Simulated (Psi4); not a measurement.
# C2HF2Ge (SMILES C#[C][Ge]([F])[F]) at UDSD-PBEP86/6-31G(d) (density fitting for correlation, spherical functions)

Aim: the vertical doublet–quartet gap of C2HF2Ge at UDSD-PBEP86/6-31G* (density fitting for correlation, spherical functions), from 2 runs. 

The results are computed with Psi4 1.11.

2 further runs of the same task are left out: 2 set aside as unsound or not needed. Runs told in other sessions of the task aren't counted.

## 1. Starting point

C2HF2Ge: 6 atoms, total charge 0, spin state doublet. SMILES: `C#[C][Ge]([F])[F]`. Geometry: relaxed at PBE0-D4/def2-TZVP.

Bond lengths: C1–C2 1.206 Å, C2–Ge3 1.892 Å, Ge3–F4 1.728 Å, Ge3–F5 1.728 Å, C1–H6 1.067 Å. Angles: C1–C2–Ge3 171.1°, C2–Ge3–F4 108.5°, C2–Ge3–F5 108.5°, F4–Ge3–F5 104.7°, C2–C1–H6 178.2°.

## 2. A single-point energy at UDSD-PBEP86/6-31G(d) (density fitting for correlation, spherical functions)

c2hf2ge.py

```python
import psi4

psi4.set_memory(2200000000)
psi4.set_num_threads(1)
psi4.set_output_file('psi4.out', False)

geom = psi4.geometry("""
0 2
C     -0.190100     0.518400     1.692900
C     -0.131400     0.204200     0.530300
Ge    -0.289600    -0.139700    -1.323100
F     -0.276600    -1.850600    -1.565100
F      1.142900     0.424100    -2.108200
H     -0.213200     0.779700     2.727000
symmetry c1
no_reorient
no_com
""")

psi4.set_options({
    'basis': '6-31G*',
    'reference': 'uks',
    'puream': True,
    'e_convergence': 1e-09,
    'd_convergence': 1e-08,
    'scf_type': 'pk',
    'dft_radial_points': 99,
    'dft_spherical_points': 590,
    'num_frozen_docc': 13,
    'maxiter': 100,
})

result = psi4.energy('DSD-PBEP86', molecule=geom)
print(f'total energy {result:.8f} hartree = {result * 27.211386:.5f} eV')
```

On the command line:

```bash
$ python c2hf2ge.py
```

psi4.out:

```text
[...]
  Running in c1 symmetry.
[...]
  Nuclear repulsion =  338.439495053189944
[...]
  Multiplicity = 2
[...]
  Nalpha       = 32
  Nbeta        = 31
[...]
    Number of basis functions: 90
[...]
   @UKS iter   1: -2350.41918129256874   -3.62651e+00   2.69197e-02 DIIS/ADIIS
[...]
   @UKS iter  20: -2351.43696748833690   -2.72848e-12   4.17971e-09 DIIS
[...]
   @S^2 Observed:                7.555631881E-01
[...]
    Orbital Energies [Eh]
    ---------------------
    Alpha Occupied:
       1A   -403.051504     2A    -51.429020     3A    -45.664311
       4A    -45.662638     5A    -45.662242     6A    -25.721826
       7A    -25.721795     8A    -10.906267     9A    -10.887878
      10A     -6.958105    11A     -5.000587    12A     -4.997119
      13A     -4.995760    14A     -1.587797    15A     -1.579073
      16A     -1.571058    17A     -1.568664    18A     -1.568227
      19A     -1.427658    20A     -1.404276    21A     -0.962158
      22A     -0.748660    23A     -0.684847    24A     -0.605371
      25A     -0.604472    26A     -0.582776    27A     -0.558229
      28A     -0.541829    29A     -0.540018    30A     -0.410939
      31A     -0.398029    32A     -0.351448
[...]
  @UKS Final Energy: -2351.43696748833690
   => Energetics <=
    Nuclear Repulsion Energy =            338.4394950531899440
    One-Electron Energy =               -3949.3847966927914968
    Two-Electron Energy =                1291.0485621684993021
    DFT Exchange-Correlation Energy =     -31.5402280172343445
    Empirical Dispersion Energy =           0.0000000000000000
    VV10 Nonlocal Energy =                  0.0000000000000000
    Total Energy =                      -2351.4369674883364496
  UHF NO Occupations:
  HONO-2 :   30  A 1.9994890
  HONO-1 :   31  A 1.9983860
[...]
 Multipole Moments:
 ------------------------------------------------------------------------------------
     Multipole            Electronic (a.u.)      Nuclear  (a.u.)        Total (a.u.)
 ------------------------------------------------------------------------------------
 L = 1.  Multiply by 2.5417464519 to convert [e a0] to [Debye]
 Dipole X            :          6.0743391           -6.8270136           -0.7526745
 Dipole Y            :         23.7166577          -23.0425645            0.6740932
 Dipole Z            :        112.9798866         -112.1225533            0.8573333
 Magnitude           :                                                    1.3251192
[...]
```

On the terminal:

```text
total energy -2351.86814272 hartree = -63997.59185 eV
```

Run time: 26 s. Hardware: 1 thread of Intel Xeon Platinum 8259CL at 2.50GHz (Skylake/Cascade Lake), shared host; peak memory 0.96 GiB.

## 3. The quartet, same level

job.inp

```
memory 2200 MB

molecule {
  0 4
  C     -0.190100     0.518400     1.692900
  C     -0.131400     0.204200     0.530300
  Ge    -0.289600    -0.139700    -1.323100
  F     -0.276600    -1.850600    -1.565100
  F      1.142900     0.424100    -2.108200
  H     -0.213200     0.779700     2.727000
  units angstrom
  symmetry c1
  no_reorient
  no_com
}

set basis 6-31G*
set reference uks
set puream true
set e_convergence 1e-09
set d_convergence 1e-08
set scf_type pk
set dft_radial_points 99
set dft_spherical_points 590
set num_frozen_docc 13
set maxiter 100

energy('dsd-pbep86')
```

On the command line:

```bash
$ psi4 job.inp job.out -n 1
```

job.out:

```text
[...]
  Running in c1 symmetry.
[...]
  Nuclear repulsion =  338.439495053189944
[...]
  Multiplicity = 4
[...]
  Nalpha       = 33
  Nbeta        = 30
[...]
    Number of basis functions: 90
[...]
   @UKS iter   1: -2350.09299586914312   -3.30033e+00   2.74636e-02 ADIIS/DIIS
[...]
   @UKS iter  23: -2351.26597194390979   -1.17325e-10   6.00598e-09 DIIS
[...]
   @S^2 Observed:                3.767721333E+00
[...]
    Orbital Energies [Eh]
    ---------------------
    Alpha Occupied:
       1A   -403.036795     2A    -51.414339     3A    -45.649670
       4A    -45.647953     5A    -45.647589     6A    -25.710459
       7A    -25.710429     8A    -10.923144     9A    -10.918391
      10A     -6.943861    11A     -4.986704    12A     -4.982756
      13A     -4.981622    14A     -1.574782    15A     -1.564827
      16A     -1.557502    17A     -1.555058    18A     -1.553885
      19A     -1.418187    20A     -1.394786    21A     -1.036819
      22A     -0.765025    23A     -0.696233    24A     -0.607855
      25A     -0.600924    26A     -0.573003    27A     -0.551103
      28A     -0.542164    29A     -0.532571    30A     -0.526159
      31A     -0.445189    32A     -0.353343    33A     -0.212385
[...]
  @UKS Final Energy: -2351.26597194390979
   => Energetics <=
    Nuclear Repulsion Energy =            338.4394950531899440
    One-Electron Energy =               -3949.5149859779257895
    Two-Electron Energy =                1291.3635369577696110
    DFT Exchange-Correlation Energy =     -31.5540179769436691
    Empirical Dispersion Energy =           0.0000000000000000
    VV10 Nonlocal Energy =                  0.0000000000000000
    Total Energy =                      -2351.2659719439097898
  UHF NO Occupations:
  HONO-2 :   31  A 1.0000000
  HONO-1 :   32  A 1.0000000
[...]
 Multipole Moments:
 ------------------------------------------------------------------------------------
     Multipole            Electronic (a.u.)      Nuclear  (a.u.)        Total (a.u.)
 ------------------------------------------------------------------------------------
 L = 1.  Multiply by 2.5417464519 to convert [e a0] to [Debye]
 Dipole X            :          6.0961814           -6.8270136           -0.7308322
 Dipole Y            :         23.7646462          -23.0425645            0.7220817
 Dipole Z            :        113.2378970         -112.1225533            1.1153437
 Magnitude           :                                                    1.5164133
[...]
```

Wall time 29 s (1 thread of Intel Xeon Platinum 8259CL at 2.50GHz (Skylake/Cascade Lake), shared host); peak memory 0.96 GiB.

## 4. Outcome

At UDSD-PBEP86/6-31G* (density fitting for correlation, spherical functions), 13 core orbitals frozen:

```
                                                         quantity           value
                                            doublet: total energy  -2351.86814 Eh
doublet: HOMO energy (SCF part's orbitals) (highest over α and β)        -9.56 eV
 doublet: LUMO energy (SCF part's orbitals) (lowest over α and β)        -1.60 eV
                                                    doublet: ⟨S²⟩           0.756
                                            quartet: total energy  -2351.66695 Eh
quartet: HOMO energy (SCF part's orbitals) (highest over α and β)        -5.78 eV
 quartet: LUMO energy (SCF part's orbitals) (lowest over α and β)        -2.20 eV
                                                    quartet: ⟨S²⟩           3.768
                 vertical energy of the quartet above the doublet        5.475 eV
```

What this shows: At this shape the quartet lies 5.47 eV (528 kJ/mol) above the doublet.
